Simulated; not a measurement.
# RaSi2 (AlB2 type): the equilibrium volume, part 4 of 4

Aim: the volume at which the pressure of RaSi2 (AlB2 type) vanishes. The cell was built by placing the elements on the sites of a structure type; the runs don't test whether it is the stable form.

DFT PBE, scalar-relativistic, plane waves, PAW. The steps go on from the part before.

## 8. Volume 27.694 Å³/atom, shape and atoms relaxed (PBE, 4×4×4 mesh)

The input, input.yaml:

```yaml
crystal:
  lattice:
    - [4.2734408649, 0.0, 0.0]
    - [-2.1367204325, 3.7009083506, 0.0]
    - [0.0, 0.0, 5.2531966473]
  atoms:
    - { symbol: Ra, position: [0.0, 0.0, 0.0] }
    - { symbol: Si, position: [0.3333333333, 0.6666666667, 0.5] }
    - { symbol: Si, position: [0.6666666667, 0.3333333333, 0.5] }
basis:
  ecutwfc: 600
  ecutrho_ratio: 5
kpoints:
  mp_grid: { grid: [4, 4, 4] }
hamiltonian:
  xc: pbe
scf:
  occupations: { method: gaussian, width: 0.05 }
output:
  forces: true
  stress: true
  eigenvalues: true
relax:
  f_tol: 0.04
  max_steps: 40
  cell: { stress_tol: 0.4, fix: [volume] }
```

Command:

```sh
$ dft run input.yaml --threads 2 --pin off --max-ram 3072MiB --backend cpu --events-out ev --progress --plain --runs-dir out
```

Log:

```text
Warning: RAYON_NUM_THREADS=2 ignored (pool sized by the plan → 2); use --threads N
Engine: dft, x86_64-unknown-linux-gnu
Pseudopotentials: kind: paw
Pseudopotential: Ra, paw, valence charge 20, recommended cutoff 540 eV (normal), Ra.paw
Pseudopotential: Si, paw, valence charge 4, recommended cutoff 420 eV (normal), Si.paw
Functional definition: PBE
  parameter kappa = 0.804
  parameter beta = 0.06672455060314922
  exchange = pbe_x(kappa = kappa, mu = beta*pi^2/3)
  correlation = pbe_c(beta = beta)
Crystal: 3 atoms, lattice volume = 83.083 Å³
Basis set: ecut = 600 eV, 2787 PW (Γ), exchange–correlation on 80×80×96 points (8 copies of the dense FFT grid, shifted against one another)
Bands: 18, of which v1, the nominal top of the filled ones, is band 14 counted from 1 (13 counted from 0)
Symmetry: 24 space group operations
Space group: P6/mmm (ITA 191), of the structure as read, at distance tolerance 4.4e-5 Å
k-points: 12 of 64
Non-local potential: Ra, projectors of the file, l = 0: 3, l = 1: 3, l = 2: 3, l = 3: 3
Non-local potential: Si, projectors of the file, l = 0: 2, l = 1: 2, l = 2: 2
PAW form: soft (Blöchl's): semilocal exchange-correlation on the pseudo side does not see the compensation charge
PAW one-centre angular grid: Ra, 590 points (default); XC on 64 Gauss nodes
PAW one-centre angular grid: Si, 110 points (default); XC on 64 Gauss nodes
Initial density: superposition of atomic densities (chi_scale 0.1, normalization cell, long waves kept (reshape's long-wave potential 0.00 eV rms))
Initial wavefunctions: pseudopotential atomic-orbital guess
Functional: x = pbe(κ = 0.804, μ = 0.2195149727645171), c = pbe(β = 0.06672455060314922)
SCF iter   1: F=—  HF=-16630.696856 eV  |F-HF|=—  |Δ(HF+E_count)|=         —  Δρ=2.07e-2  dr2=5.27e-1  ethr=3.10e-3  ⟨swp⟩=7.2  Hψ=1269  notcnv=0
preconditioner: auto → Resta (q_TF=auto, 2.276 Å⁻¹)  ε∞=4.0  [insulator: Δε(μ)=0.226 eV  Ē_g=9.457 eV  σ=0.050 eV  W_gap=0.93  n_scr=20 (ndim 8)  ℏωp=16.3 eV  f_vac=0.000  D(μ)=1.77/eV (n_scr^D=8)  ε∞_Penn≈4.0]
SCF iter   2: F=—  HF=-16630.596226 eV  |F-HF|=—  |Δ(HF+E_count)|=   1.01e-1  Δρ=1.18e-2  dr2=1.33e-1  ethr=1.88e-3  ⟨swp⟩=2.8  Hψ=372  notcnv=0
SCF iter   3: F=—  HF=-16630.572380 eV  |F-HF|=—  |Δ(HF+E_count)|=   2.38e-2  Δρ=2.04e-3  dr2=4.53e-3  ethr=4.75e-4  ⟨swp⟩=3.5  Hψ=372  notcnv=0
SCF iter   4: F=—  HF=-16630.573074 eV  |F-HF|=—  |Δ(HF+E_count)|=   6.94e-4  Δρ=3.25e-4  dr2=1.35e-4  ethr=1.62e-5  ⟨swp⟩=2.4  Hψ=324  notcnv=0
SCF iter   5: F=—  HF=-16630.573144 eV  |F-HF|=—  |Δ(HF+E_count)|=   7.00e-5  Δρ=5.35e-5  dr2=2.30e-6  ethr=4.82e-7  ⟨swp⟩=2.0  Hψ=297  notcnv=0
SCF iter   6: F=—  HF=-16630.573149 eV  |F-HF|=—  |Δ(HF+E_count)|=   4.89e-6  Δρ=9.82e-6  dr2=4.66e-8  ethr=3.57e-10  ⟨swp⟩=6.0  Hψ=1337  notcnv=0
SCF iter   7: F=-16630.573149 eV  HF=-16630.573149 eV  |F-HF|=1.16e-9  |Δ(HF+E_count)|=   1.51e-8  Δρ=1.49e-6  dr2=1.35e-9  ethr=1.66e-10  ⟨swp⟩=2.1  Hψ=727  notcnv=0
SCF 1 converged in 7 iterations: F = -16630.573149 eV  dr2 = 1.35e-9
relax step   1: F+E_penalty+E_count = -16630.57314859 eV  Δ(F+E_penalty+E_count) = +0.000e0 eV  max|allowed force component| = 1.727e-16 eV/Å  Δτ_max = 0.0000 Å  P = -1.262 GPa  Ω = 83.083 Å³  fix = [volume]  reactions: volume -1.262 GPa  (7 SCF iters, dr2 threshold 1.00e-7 eV, accepted)
Initial density: handed on by an earlier stage of this run
Initial wavefunctions: pseudopotential atomic-orbital guess (no wavefunctions were taken with the density)
iter 1 solved again at ethr=7.64e-8 eV; its pass at ethr=3.10e-3 eV (dr2=2.14e-5 eV) is discarded
SCF iter   1: F=—  HF=-16630.573160 eV  |F-HF|=—  |Δ(HF+E_count)|=         —  Δρ=1.50e-6  dr2=1.37e-9  ethr=7.64e-8  ⟨swp⟩=4.4  Hψ=1957  notcnv=0
eigensolver tolerance schedule: the retry pair's looser diagonalisation over-reported the residual by 15579.62 of it (diagonalisation noise at 0.62 of the residual, at the tolerance the schedule requests for it); recorded, not acted on — ethr = c·dr2/N_el stays at c = 1.0e-1
preconditioner: auto → Resta (q_TF=auto, 2.276 Å⁻¹)  ε∞=4.0  [insulator: Δε(μ)=0.374 eV  Ē_g=9.381 eV  σ=0.050 eV  W_gap=0.92  n_scr=20 (ndim 8)  ℏωp=16.3 eV  f_vac=0.000  D(μ)=1.63/eV (n_scr^D=8)  ε∞_Penn≈4.0]
SCF iter   2: F=—  HF=-16630.573149 eV  |F-HF|=—  |Δ(HF+E_count)|=   1.12e-5  Δρ=8.84e-7  dr2=5.27e-10  ethr=4.90e-12  ⟨swp⟩=8.5  Hψ=1301  notcnv=0
SCF iter   3: F=-16630.573149 eV  HF=-16630.573149 eV  |F-HF|=1.09e-11  |Δ(HF+E_count)|=  5.71e-10  Δρ=1.69e-7  dr2=1.40e-11  ethr=1.88e-12  ⟨swp⟩=2.9  Hψ=762  notcnv=0
SCF 2 converged in 3 iterations: F = -16630.573149 eV  dr2 = 1.40e-11
relax step   2: F+E_penalty+E_count = -16630.57314859 eV  Δ(F+E_penalty+E_count) = -2.619e-10 eV  max|allowed force component| = 2.591e-16 eV/Å  Δτ_max = 0.0000 Å  P = -1.262 GPa  Ω = 83.083 Å³  fix = [volume]  reactions: volume -1.262 GPa  stress off target by 2.24e-1 GPa on what of the cell is left free  SCF on the basis re-selected at this cell (its energy is not comparable with the rows above)  (3 SCF iters)
basis re-selected at this cell: Δ(F+E_penalty+E_count) = -2.619e-10 eV, ΔP = -0.000 GPa vs the last step (what re-selecting the basis moved, of the pressure what is left beyond the Pulay correction that the steps carried, after the strain that the cell walked since its last selection, with what the two solves' SCF thresholds leave and, on support functions, any second-order correction that the steps lacked; it is no measure of the basis error at this ecutwfc). This SCF's stress stands 2.24e-1 GPa from its target on what of the cell is left free (relax.cell.stress_tol is 4.00e-1 GPa) and its largest allowed force component is 2.59e-16 eV/Å (relax.f_tol is 4.00e-2 eV/Å): within both
SCF converged after 3 iterations
Free energy (F): -16630.573149 eV
Harris-Foulkes:  -16630.573149 eV  (|F-HF|=1.09e-11)
Internal energy: -16630.571114 eV  (E = F + TS)
E sigma→0 (E₀):  -16630.572131 eV
Entropy (-TS):   -0.002035 eV (-0.678 meV/atom)
Fermi energy:    9.368327 eV
--- Per-component energies (eV) ---
  E_band       = -539.010417
  E_kinetic    = 403.847856
  E_local      = -3206.353397  (includes V_loc(G=0)·N_el)
  E_nonlocal   = 536.378288
  E_hartree    = 1220.802340
  E_xc         = -708.542989
  E_vxc        = -288.087041  (∫ρ·V_xc dr)
  E_paw        = -12453.341352  (= ΣΔE_a)
  E_vpaw       = -426.401065  (= ΣTr[D̂ρ^β])
  E_aug_tail   = 0.000230  (compensation charges beyond the density's cutoff)
  E_ewald      = -2423.362090
  E_smearing   = -0.002035  (= −TS)
  E_closure    = -0.000000  (closes the sum)
  Σ components = -16630.573149   (vs F -16630.573149, Δ=0.00e0)
--- Forces (eV/Å), atoms counted from 1 ---
  atom   1  Ra    -0.00000000     0.00000000     0.00000000
  atom   2  Si    -0.00000000    -0.00000000    -0.00000000
  atom   3  Si     0.00000000     0.00000000     0.00000000
  max |Σ_I F_I| component: 1.11e-16 eV/Å
--- Stress (GPa, compression-positive) ---
       -1.373871       0.000000      -0.000000
        0.000000      -1.373871      -0.000000
       -0.000000      -0.000000      -1.038242
  P = ⅓ Tr σ = -1.2620 GPa (-12.620 kbar)
--- Band table (eV; the first three rows and the last of 12) ---
  k-point 0: bands = ["-54.0784", "-54.0784", "-54.0709", "-54.0706", "-54.0706", "-20.1092", "-2.1127", "-1.5740", "-1.5740", "-0.9271", "7.5043", "7.5043", "7.7147", "8.3146", "8.9392", "11.4041", "11.4041", "13.6055"]
  k-point 1: bands = ["-54.0784", "-54.0784", "-54.0709", "-54.0706", "-54.0706", "-20.1079", "-2.6165", "-1.5663", "-1.5663", "-0.1237", "6.3583", "7.5753", "7.5753", "8.4193", "10.2943", "10.8903", "10.8903", "12.6772"]
  k-point 2: bands = ["-54.0784", "-54.0784", "-54.0709", "-54.0706", "-54.0706", "-20.1067", "-2.9155", "-1.5585", "-1.5585", "0.5495", "5.4485", "7.6524", "7.6524", "8.5381", "10.5293", "10.5293", "11.6053", "12.1338"]
  k-point 11: bands = ["-54.0784", "-54.0783", "-54.0708", "-54.0707", "-54.0707", "-20.0574", "-2.3565", "-2.1431", "-1.9831", "0.9256", "2.6654", "6.0979", "7.9938", "8.9644", "11.6142", "12.4823", "12.6701", "13.4983"]
--- Relaxed structure (1 steps of the walk, 1 accepted, 1 SCFs on fresh bases) ---
  F+E_penalty+E_count = -16630.57314859 eV   max|allowed force component| = 2.591e-16 eV/Å   (the final SCF, on the basis selected at the relaxed cell)
  cell:  # Å, volume = 83.0825 Å³
    - [4.2734408649150435, 2.8867353436482976e-11, 0.0]
    - [-2.136720432482522, 3.700908350572538, 0.0]
    - [0.0, 0.0, 5.2531966473]
  atoms:
    - { symbol: Ra, position: [0.0, 0.0, 0.0] }
    - { symbol: Si, position: [0.3333333333333334, 0.6666666666666667, 0.5000000000000001] }
    - { symbol: Si, position: [0.6666666666666667, 0.3333333333333333, 0.5000000000000001] }
```

Wall time 3.8 s (2 threads of Intel Xeon Platinum 8259CL at 2.50GHz (Skylake/Cascade Lake), shared host); peak memory 0.58 GiB.

Relaxation path:

```tsv
step	energy from step 1 (meV/atom)	largest force component (eV/Å)	pressure (GPa)	volume (Å³/atom)
1	0.0	0.000	-1.26	27.694
2	0.0	0.000	-1.26	27.694
```

Step 1 is the start. Step 2 repeats the geometry before it on a plane-wave basis chosen anew for the final cell, which leaves the energy as it was. The run keeps the 24 symmetry operations that it found, so it can't reach a distortion that breaks them.

Result: volume 27.694 Å³/atom, pressure -1.26 GPa, a metal on this mesh.

## 9. Volume 26.944 Å³/atom, shape and atoms relaxed (PBE, 4×4×4 mesh)

Changes to input.yaml since step 8:

```diff
@@ -2,5 +2,5 @@
   lattice:
-    - [4.2734408649, 0.0, 0.0]
-    - [-2.1367204325, 3.7009083506, 0.0]
-    - [0.0, 0.0, 5.2531966473]
+    - [4.2344907888, 0.0, 0.0]
+    - [-2.1172453944, 3.6671765951, 0.0]
+    - [0.0, 0.0, 5.2053166331]
   atoms:
@@ -23,4 +23,4 @@
 relax:
-  f_tol: 0.04
+  f_tol: 0.01
   max_steps: 40
-  cell: { stress_tol: 0.4, fix: [volume] }
+  cell: { stress_tol: 0.1, fix: [volume] }
```

Command:

```sh
$ dft run input.yaml --threads 2 --pin off --max-ram 3072MiB --backend cpu --events-out ev --progress --plain --runs-dir out
```

Log (excerpt; [...] marks lines left out):

```text
Warning: RAYON_NUM_THREADS=2 ignored (pool sized by the plan → 2); use --threads N
[...]
[... 4 set-up lines as earlier in the session ...]
[...]
Crystal: 3 atoms, lattice volume = 80.831 Å³
[...]
  F+E_penalty+E_count = -16630.58226877 eV   max|allowed force component| = 8.018e-17 eV/Å   (the final SCF, on the basis selected at the relaxed cell)
  cell:  # Å, volume = 80.8314 Å³
    - [4.229684805534242, 0.0, 0.0]
    - [-2.114842402767121, 3.663014491593696, 0.0]
    - [0.0, 0.0, 5.217152445038627]
  atoms:
    - { symbol: Ra, position: [-1.8807744951688024e-35, -7.294174772162372e-36, 0.0] }
    - { symbol: Si, position: [0.3333333333333333, 0.6666666666666666, 0.49999999999999994] }
    - { symbol: Si, position: [0.6666666666666666, 0.3333333333333333, 0.49999999999999994] }
```

Run time: 5.5 s. Hardware: 2 threads of Intel Xeon Platinum 8259CL at 2.50GHz (Skylake/Cascade Lake), shared host; peak memory 0.58 GiB.

The steps of the relaxation:

```tsv
step	energy from step 1 (meV/atom)	largest force component (eV/Å)	pressure (GPa)	volume (Å³/atom)
1	0.0	0.000	0.03	26.944
2	-0.1	0.000	0.03	26.944
3	-0.1	0.000	0.03	26.944
```

Step 1 is the start. Step 3 repeats the geometry before it on a plane-wave basis chosen anew for the final cell, which leaves the energy as it was.

Read off: volume 26.944 Å³/atom, pressure 0.03 GPa, metallic.

## 10. The same volume on a finer mesh, shape and atoms relaxed

Changes to input.yaml since step 9:

```diff
@@ -2,5 +2,5 @@
   lattice:
-    - [4.2344907888, 0.0, 0.0]
-    - [-2.1172453944, 3.6671765951, 0.0]
-    - [0.0, 0.0, 5.2053166331]
+    - [4.2296848055, 0.0, 0.0]
+    - [-2.1148424028, 3.6630144916, 0.0]
+    - [0.0, 0.0, 5.217152445]
   atoms:
@@ -13,3 +13,3 @@
 kpoints:
-  mp_grid: { grid: [4, 4, 4] }
+  mp_grid: { grid: [10, 10, 8] }
 hamiltonian:
```

Command:

```sh
$ dft run input.yaml --threads 2 --pin off --max-ram 3072MiB --backend cpu --events-out ev --progress --plain --runs-dir out
```

Log (excerpt; [...] marks lines left out):

```text
Warning: RAYON_NUM_THREADS=2 ignored (pool sized by the plan → 2); use --threads N
[...]
[... 4 set-up lines as earlier in the session ...]
[...]
Crystal: 3 atoms, lattice volume = 80.831 Å³
[...]
  cell:  # Å, volume = 80.8314 Å³
    - [4.203674411741552, 2.868997980511068e-11, 0.0]
    - [-2.1018372058956225, 3.6404888297924454, 0.0]
    - [0.0, 0.0, 5.2819148415060875]
  atoms:
    - { symbol: Ra, position: [1.2522809639670483e-35, 1.8694304729443554e-34, 0.0] }
    - { symbol: Si, position: [0.3333333333333333, 0.6666666666666666, 0.49999999999999994] }
    - { symbol: Si, position: [0.6666666666666665, 0.3333333333333333, 0.49999999999999994] }
```

Run time: 27 s. Hardware: 2 threads of Intel Xeon Platinum 8259CL at 2.50GHz (Skylake/Cascade Lake), shared host; peak memory 0.68 GiB.

Step by step:

```tsv
step	energy from step 1 (meV/atom)	largest force component (eV/Å)	pressure (GPa)	volume (Å³/atom)
1	0.0	0.000	0.24	26.944
2	-0.9	0.000	0.27	26.944
3	-1.2	0.000	0.28	26.944
4	-1.2	0.000	0.28	26.944
5	-1.2	0.000	0.28	26.944
```

Step 1 is the start. Step 5 repeats the geometry before it on a plane-wave basis chosen anew for the final cell, which leaves the energy as it was.

Result: volume 26.944 Å³/atom, pressure 0.28 GPa, metallic.

## 11. Stepping to 27.052 Å³/atom, shape and atoms relaxed

Changes to input.yaml since step 10:

```diff
@@ -2,5 +2,5 @@
   lattice:
-    - [4.2296848055, 0.0, 0.0]
-    - [-2.1148424028, 3.6630144916, 0.0]
-    - [0.0, 0.0, 5.217152445]
+    - [4.2092718543, 0.0, 0.0]
+    - [-2.1046359272, 3.6453363573, 0.0]
+    - [0.0, 0.0, 5.2889480254]
   atoms:
```

Command:

```sh
$ dft run input.yaml --threads 2 --pin off --max-ram 3072MiB --backend cpu --events-out ev --progress --plain --runs-dir out
```

Log (excerpt; [...] marks lines left out):

```text
Warning: RAYON_NUM_THREADS=2 ignored (pool sized by the plan → 2); use --threads N
[...]
[... 4 set-up lines as earlier in the session ...]
[...]
Crystal: 3 atoms, lattice volume = 81.155 Å³
[...]
  F+E_penalty+E_count = -16630.39693180 eV   max|allowed force component| = 1.342e-16 eV/Å   (the final SCF, on the basis selected at the relaxed cell)
  cell:  # Å, volume = 81.1547 Å³
    - [4.209271854323885, 2.8867642662096454e-11, 0.0]
    - [-2.1046359271869424, 3.6453363572648816, 0.0]
    - [0.0, 0.0, 5.2889480254]
  atoms:
    - { symbol: Ra, position: [0.0, 0.0, 0.0] }
    - { symbol: Si, position: [0.33333333333333337, 0.6666666666666666, 0.5] }
    - { symbol: Si, position: [0.6666666666666667, 0.3333333333333333, 0.5] }
```

It took 13 s on 2 threads of Intel Xeon Platinum 8259CL at 2.50GHz (Skylake/Cascade Lake), shared host; peak memory 0.68 GiB.

How the relaxation went:

```tsv
step	energy from step 1 (meV/atom)	largest force component (eV/Å)	pressure (GPa)	volume (Å³/atom)
1	0.0	0.000	0.09	27.052
2	0.0	0.000	0.09	27.052
```

Step 1 is the start. Step 2 repeats the geometry before it on a plane-wave basis chosen anew for the final cell, which leaves the energy as it was. The run keeps the 24 symmetry operations that it found, so it can't reach a distortion that breaks them.

In short: volume 27.052 Å³/atom, pressure 0.09 GPa, no gap.

## 12. Next volume: 27.107 Å³/atom, shape and atoms relaxed

Changes to input.yaml since step 11:

```diff
@@ -2,5 +2,5 @@
   lattice:
-    - [4.2092718543, 0.0, 0.0]
-    - [-2.1046359272, 3.6453363573, 0.0]
-    - [0.0, 0.0, 5.2889480254]
+    - [4.2121217112, 0.0, 0.0]
+    - [-2.1060608556, 3.6478044057, 0.0]
+    - [0.0, 0.0, 5.2925288691]
   atoms:
```

Command:

```sh
$ dft run input.yaml --threads 2 --pin off --max-ram 3072MiB --backend cpu --events-out ev --progress --plain --runs-dir out
```

Log (excerpt; [...] marks lines left out):

```text
Warning: RAYON_NUM_THREADS=2 ignored (pool sized by the plan → 2); use --threads N
[...]
[... 4 set-up lines as earlier in the session ...]
[...]
Crystal: 3 atoms, lattice volume = 81.320 Å³
[...]
  F+E_penalty+E_count = -16630.39697981 eV   max|allowed force component| = 1.419e-16 eV/Å   (the final SCF, on the basis selected at the relaxed cell)
  cell:  # Å, volume = 81.3197 Å³
    - [4.2121217111819975, 0.0, 0.0]
    - [-2.1060608555909988, 3.6478044057155907, 0.0]
    - [0.0, 0.0, 5.2925288691]
  atoms:
    - { symbol: Ra, position: [0.0, 0.0, 0.0] }
    - { symbol: Si, position: [0.33333333333333326, 0.6666666666666665, 0.49999999999999994] }
    - { symbol: Si, position: [0.6666666666666665, 0.33333333333333326, 0.49999999999999994] }
```

It took 13 s on 2 threads of Intel Xeon Platinum 8259CL at 2.50GHz (Skylake/Cascade Lake), shared host; peak memory 0.68 GiB.

Relaxation path:

```tsv
step	energy from step 1 (meV/atom)	largest force component (eV/Å)	pressure (GPa)	volume (Å³/atom)
1	0.0	0.000	0.00	27.107
2	0.0	0.000	0.00	27.107
```

Step 1 is the start. Step 2 repeats the geometry before it on a plane-wave basis chosen anew for the final cell, which leaves the energy as it was. The run keeps the 24 symmetry operations that it found, so it can't reach a distortion that breaks them.

Result: volume 27.107 Å³/atom, pressure 0.00 GPa, metallic.

## 13. The way to zero pressure

```tsv
step	level	mesh	relaxed	volume (Å³/atom)	pressure (GPa)
2	PBE	4×4×4	nothing	35.541	-6.38
3	PBE	4×4×4	shape, atoms	35.541	-6.50
4	PBE	4×4×4	shape, atoms	34.001	-6.24
5	PBE	4×4×4	shape, atoms	32.301	-5.80
6	PBE	4×4×4	shape, atoms	30.686	-4.73
7	PBE	4×4×4	shape, atoms	29.152	-3.24
8	PBE	4×4×4	shape, atoms	27.694	-1.26
9	PBE	4×4×4	shape, atoms	26.944	0.03
10	PBE	10×10×8	shape, atoms	26.944	0.28
11	PBE	10×10×8	shape, atoms	27.052	0.09
12	PBE	10×10×8	shape, atoms	27.107	0.00
```

How the cell compares, before and after:

| cell as typed | before | after | change |
| --- | --- | --- | --- |
| a (Å) | 4.845 | 4.212 | -13.1 % |
| b (Å) | 4.845 | 4.212 | -13.1 % |
| c (Å) | 5.246 | 5.293 | +0.9 % |
| volume (Å³/atom) | 35.541 | 27.107 | -23.7 % |
| shortest distance (Å) | 2.797 | 2.432 | -13.1 % |
| space group | P6/mmm | P6/mmm | same |

## 14. Outcome

This closing draws on all 4 parts. Changes of volume or cell count from the first structure of part 1.

| quantity | value |
| --- | --- |
| volume | 27.107 Å³/atom |
| pressure | 0.00 GPa |
| conventional cell | a = 4.212 Å, b = 4.212 Å, c = 5.293 Å, α = 90.00°, β = 90.00°, γ = 120.00° |
| gap on the mesh | none (metal) |

**Reading.** Over the 11 runs shown the cell moved from 35.54 to 27.11 Å³/atom, a change of -23.7 %, where the pressure is zero within 0.01 GPa. Spin–orbit coupling is left out, though the cell holds Ra; in elements this heavy it can shift levels and gaps by tenths of an eV.
